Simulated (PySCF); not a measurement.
# One shape, several levels: GeClF (SMILES [F][Ge][Cl])

Aim: a comparison of 6 runs (HF/3-21G, HF/pcseg-1, HF/def2-SVP, B2PLYP/6-31G**, PBE0/def2-SVP, B3LYP/6-31G*) of GeClF. 

The results are computed with PySCF 2.14.0.

### Step 1. The system as given

The species is GeClF (3 atoms), meant as a singlet with charge 0. SMILES: `[F][Ge][Cl]`. Geometry: relaxed at PBE0-D4/def2-TZVP.

Bond lengths: F1–Ge2 1.748 Å, Ge2–Cl3 2.180 Å. Angles: F1–Ge2–Cl3 98.3°.

### Step 2. Energy and gradient at HF/3-21G (run 1)

job.py

```python
import pyscf.grad
from pyscf import gto

system = gto.M(
    atom='''
F      0.208626     2.680954     0.389662
Ge    -1.441483     0.067274    -0.775355
Cl     1.212448    -2.870683     0.360938
''',
    charge=0,
    max_memory=1860,
    verbose=4,
    unit='bohr',
    basis='3-21g',
)

mf = system.RHF()
mf.conv_tol = 1e-10
mf.kernel()
if not mf.converged:
    mf = mf.newton().run(mf.mo_coeff, mf.mo_occ)

etot = mf.e_tot
print(f'total energy: {etot:.8f} hartree')
grad = mf.Gradients().kernel()
dip = mf.dip_moment()
pop, q = mf.mulliken_pop()
```

Launch:

```bash
$ OMP_NUM_THREADS=1 python job.py
```

The log of the run:

```text
PySCF version 2.14.0

[INPUT] num. atoms = 3
[INPUT] num. electrons = 58
[INPUT] charge = 0
[INPUT] spin (= nelec alpha-beta = 2S) = 0
[INPUT] symmetry False subgroup None
[INPUT] Mole.unit = bohr
[INPUT] Symbol           X                Y                Z      unit          X                Y                Z       unit  Magmom
[INPUT]  1 F      0.110400124805   1.418699760325   0.206200250362 AA    0.208626000000   2.680954000000   0.389662000000 Bohr   0.0
[INPUT]  2 Ge    -0.762799953529   0.035599867687  -0.410300196373 AA   -1.441483000000   0.067274000000  -0.775355000000 Bohr   0.0
[INPUT]  3 Cl     0.641599851026  -1.519100023375   0.191000164155 AA    1.212448000000  -2.870683000000   0.360938000000 Bohr   0.0

[... 46 lines left out ...]
converged SCF energy = -2621.63045319079
total energy: -2621.63045319 hartree
[... 9 lines left out ...]
Dipole moment(X, Y, Z, Debye): -2.96720,  0.81544, -1.52540
[... 48 lines left out ...]
charge of    2Cl =     -0.55679
```

Wall time 2.9 s (1 thread of Intel Xeon at 2.50GHz (Skylake/Cascade Lake), shared host); peak memory 0.12 GiB.

### Step 3. Energy and gradient at HF/pcseg-1 (run 2)

job.py

```python
from pyscf import gto, scf

mol = gto.M(
    atom='F 0.110400 1.418700 0.206200; Ge -0.762800 0.035600 -0.410300; Cl 0.641600 -1.519100 0.191000',
    basis='pcseg-1',
    verbose=3,
    max_memory=1860,
    spin=0,
)

hf = scf.RHF(mol)
hf.conv_tol = 1e-10
hf.kernel()
if not hf.converged:
    hf = hf.newton().run(hf.mo_coeff, hf.mo_occ)

energy = hf.e_tot
print('Final energy', energy)
grad = hf.nuc_grad_method().kernel()
hf.analyze()
```

Launch:

```bash
$ OMP_NUM_THREADS=1 python job.py
```

The log of the run:

```text
converged SCF energy = -2634.04405300517
Final energy -2634.0440530051715
--------------- RHF gradients ---------------
         x                y                z
0 F    -0.0038540760    -0.0044710006    -0.0025523795
1 Ge     0.0080287825     0.0008652533     0.0044446838
2 Cl    -0.0041747065     0.0036057473    -0.0018923043
----------------------------------------------
**** MO energy ****
MO #1   energy= -405.247924304773  occ= 2
MO #2   energy= -104.794457957233  occ= 2
MO #3   energy= -52.1868211252503  occ= 2
MO #4   energy= -46.3118583795105  occ= 2
MO #5   energy= -46.311055780645   occ= 2
MO #6   energy= -46.31045543401    occ= 2
MO #7   energy= -26.2586606104329  occ= 2
MO #8   energy= -10.5396211656779  occ= 2
MO #9   energy= -8.01846033830133  occ= 2
MO #10  energy= -8.01644148944631  occ= 2
MO #11  energy= -8.01604962551315  occ= 2
MO #12  energy= -7.27280882742589  occ= 2
MO #13  energy= -5.26954309138627  occ= 2
MO #14  energy= -5.26712099849603  occ= 2
MO #15  energy= -5.26381062850552  occ= 2
MO #16  energy= -1.75175310939079  occ= 2
MO #17  energy= -1.74370634603594  occ= 2
MO #18  energy= -1.74306536468002  occ= 2
MO #19  energy= -1.73900767599627  occ= 2
MO #20  energy= -1.73544138437616  occ= 2
MO #21  energy= -1.56046833517309  occ= 2
MO #22  energy= -1.09127393552728  occ= 2
MO #23  energy= -0.742218233902093 occ= 2
MO #24  energy= -0.651395194468709 occ= 2
MO #25  energy= -0.641288276719238 occ= 2
MO #26  energy= -0.583449285790202 occ= 2
MO #27  energy= -0.479301823328464 occ= 2
MO #28  energy= -0.47667126618267  occ= 2
MO #29  energy= -0.410821083028019 occ= 2
MO #30  energy= -0.000735800354301208 occ= 0
MO #31  energy= 0.103475727418757  occ= 0
MO #32  energy= 0.137028370067566  occ= 0
MO #33  energy= 0.302932339500153  occ= 0
MO #34  energy= 0.41277644241123   occ= 0
MO #35  energy= 0.42784594307563   occ= 0
MO #36  energy= 0.445969393923106  occ= 0
MO #37  energy= 0.463851015727086  occ= 0
MO #38  energy= 0.466853180494171  occ= 0
MO #39  energy= 0.492690194802841  occ= 0
MO #40  energy= 0.4978036684883    occ= 0
MO #41  energy= 0.567427822384132  occ= 0
MO #42  energy= 0.569491880688704  occ= 0
MO #43  energy= 0.619422549267445  occ= 0
MO #44  energy= 0.782578099111372  occ= 0
MO #45  energy= 0.847493099980069  occ= 0
MO #46  energy= 0.982192650372491  occ= 0
MO #47  energy= 0.98613089797148   occ= 0
MO #48  energy= 1.07269212656191   occ= 0
MO #49  energy= 1.09204312994924   occ= 0
MO #50  energy= 1.3078780344138    occ= 0
MO #51  energy= 1.43411707085093   occ= 0
MO #52  energy= 1.4462828028213    occ= 0
MO #53  energy= 1.47273789364808   occ= 0
MO #54  energy= 2.35359891905203   occ= 0
MO #55  energy= 2.80215082089775   occ= 0
MO #56  energy= 2.806451836401     occ= 0
MO #57  energy= 2.83611292012022   occ= 0
MO #58  energy= 2.8574254970886    occ= 0
MO #59  energy= 3.02867632105157   occ= 0
 ** Mulliken atomic charges  **
charge of    0F =     -0.56421
charge of    1Ge =      0.90552
charge of    2Cl =     -0.34132
Dipole moment(X, Y, Z, Debye): -2.39857, -0.20551, -1.32236
```

Wall time 14 s (1 thread of Intel Xeon at 2.50GHz (Skylake/Cascade Lake), shared host); peak memory 0.13 GiB.

Runs 3 to 5 aren't shown in full; the table further down has their settings and results.

### Step 4. Energy and gradient at B3LYP/6-31G(d) (Cartesian functions) (run 6)

input.py

```python
from pyscf import gto, dft

system = gto.M(
    atom='F 0.110400 1.418700 0.206200; Ge -0.762800 0.035600 -0.410300; Cl 0.641600 -1.519100 0.191000',
    basis='6-31g*',
    cart=True,
    verbose=4,
    max_memory=1860,
    spin=0,
)

mf = dft.RKS(system, xc='b3lyp')
mf.conv_tol = 1e-10
mf.grids.level = 5
mf.kernel()
if not mf.converged:
    mf = mf.newton().run(mf.mo_coeff, mf.mo_occ)

e_final = mf.e_tot
print('E = %.10f Eh' % e_final)
grad = mf.nuc_grad_method().kernel()
dip = mf.dip_moment()
pop, q = mf.mulliken_pop()
```

Launch:

```bash
$ OMP_NUM_THREADS=1 python input.py
```

The log of the run:

```text
PySCF version 2.14.0

[INPUT] num. atoms = 3
[INPUT] num. electrons = 58
[INPUT] charge = 0
[INPUT] spin (= nelec alpha-beta = 2S) = 0
[INPUT] symmetry False subgroup None
[INPUT] Mole.unit = angstrom
[INPUT] Cartesian GTO integrals (6d 10f)
[INPUT] Symbol           X                Y                Z      unit          X                Y                Z       unit  Magmom
[INPUT]  1 F      0.110400000000   1.418700000000   0.206200000000 AA    0.208625764152   2.680954452920   0.389661526885 Bohr   0.0
[INPUT]  2 Ge    -0.762800000000   0.035600000000  -0.410300000000 AA   -1.441483087818   0.067274250035  -0.775354628909 Bohr   0.0
[INPUT]  3 Cl     0.641600000000  -1.519100000000   0.191000000000 AA    1.212448281521  -2.870682955827   0.360937689792 Bohr   0.0

[... 62 lines left out ...]
converged SCF energy = -2636.88772987648
[... 11 lines left out ...]
Dipole moment(X, Y, Z, Debye): -1.95909,  0.10755, -1.05163
[... 73 lines left out ...]
charge of    2Cl =     -0.20829
```

Wall time 29 s (1 thread of Intel Xeon at 2.50GHz (Skylake/Cascade Lake), shared host); peak memory 0.67 GiB.

### Step 5. The series

```
run                                 level      task  frozen core orbitals   energy (Eh)  dipole moment (D)  HOMO energy (eV)  LUMO energy (eV)  wall time
  1                              HF/3-21G  gradient                     –  -2621.630453               3.43            -10.89              0.01      2.9 s
  2                            HF/pcseg-1  gradient                     –  -2634.044053               2.75            -11.18             -0.02       14 s
  3                           HF/def2-SVP  gradient                     –  -2633.891842               2.52            -10.92              0.28      6.6 s
  4  B2PLYP/6-31G** (spherical functions)    energy                    15  -2636.230180               2.46             -9.37             -1.70       13 s
  5                         PBE0/def2-SVP  gradient                     –  -2636.130731               2.14             -8.30             -2.72       20 s
  6    B3LYP/6-31G* (Cartesian functions)  gradient                     –  -2636.887730               2.23             -8.16             -2.98       29 s
```

### Step 6. What came out

```
                       quantity           value
            run 6: total energy  -2636.88773 Eh
           run 6: dipole moment          2.23 D
             run 6: HOMO energy        -8.16 eV
             run 6: LUMO energy        -2.98 eV
           run 6: HOMO–LUMO gap         5.18 eV
run 6: largest force on an atom      0.642 eV/Å
```

In words: The dipole moment (its size) runs from 2.14 D (PBE0/def2-SVP) to 3.43 D (HF/3-21G). The two ends differ in method and basis. The HOMO–LUMO gap runs from 5.18 eV (B3LYP/6-31G*) to 11.20 eV (HF/def2-SVP). Totals of different functionals can't be ranked against each other. All runs together took 85 s, the longest 29 s.
